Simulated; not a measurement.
# PaH2 (ThH2 type): a single-point run

Aim: a sound single-point run of PaH2 (ThH2 type). The structure is shown as the input types it.

Method: DFT PBEsol, scalar-relativistic, plane waves, PAW.

1 further run of the same task is left out (it didn't finish).

### 1 Starting point

Symmetry: I4/mmm, No. 139, tetragonal system. The conventional cell has a = 4.007 Å, b = 4.007 Å, c = 3.986 Å, α = 90.00°, β = 90.00°, γ = 90.00°. Pa (site symmetry 4/mmm) is surrounded by 8 H at 2.24 Å. H (site symmetry -4m2) has 2 H at 1.99 Å and 4 Pa at 2.24 Å as nearest neighbours.

Structure file:

```
CELL_PARAMETERS angstrom
-2.00336 2.00336 1.99287
2.00336 -2.00336 1.99287
2.00336 2.00336 -1.99287
ATOMIC_POSITIONS crystal
Pa 0.00000 0.00000 0.00000
H 0.75000 0.25000 0.50000
H 0.25000 0.75000 0.50000
```

### 2 Input and run

File input.yaml:

```yaml
crystal:
  lattice:
    - [-2.0033585795, 2.0033585795, 1.9928655571]
    - [2.0033585795, -2.0033585795, 1.9928655571]
    - [2.0033585795, 2.0033585795, -1.9928655571]
  atoms:
    - { symbol: Pa, position: [0.0, 0.0, 0.0], spin: 2.0 }
    - { symbol: H, position: [0.75, 0.25, 0.5] }
    - { symbol: H, position: [0.25, 0.75, 0.5] }
basis:
  ecutwfc: "120 eV"
  ecutrho_ratio: 4
kpoints:
  mp_grid: { grid: [12, 12, 12] }
hamiltonian:
  xc: pbesol
scf:
  occupations: { method: gaussian, width: 0.05 }
  max_iter: 80
output:
  forces: true
  stress: true
magnetization:
  spin_polarized: true
```

Launch:

```bash
> dft run input.yaml --threads 4 --pin off --max-ram 4096MiB --backend cpu --events-out ev --progress --plain --runs-dir out
```

What happens when this is run?

The program finished normally, with warnings (cutoff below recommended, seeded moment not kept). It gives a pressure of 17 GPa, which is large; a structure far from rest gives such values too, whatever the setting.

Look at the input: basis.ecutwfc is 120 eV. The cutoff lies far under what these potentials need. The potentials' recommended cutoff is 420 eV.

The test: set basis.ecutwfc to 420.

Time and hardware: of two timed runs behind this (inputs of 3 atoms), the shorter took 2 s of wall time and the longer 17 s, on 4 threads of Arm Neoverse N1. The hosts were shared with other jobs. The program was a development build.
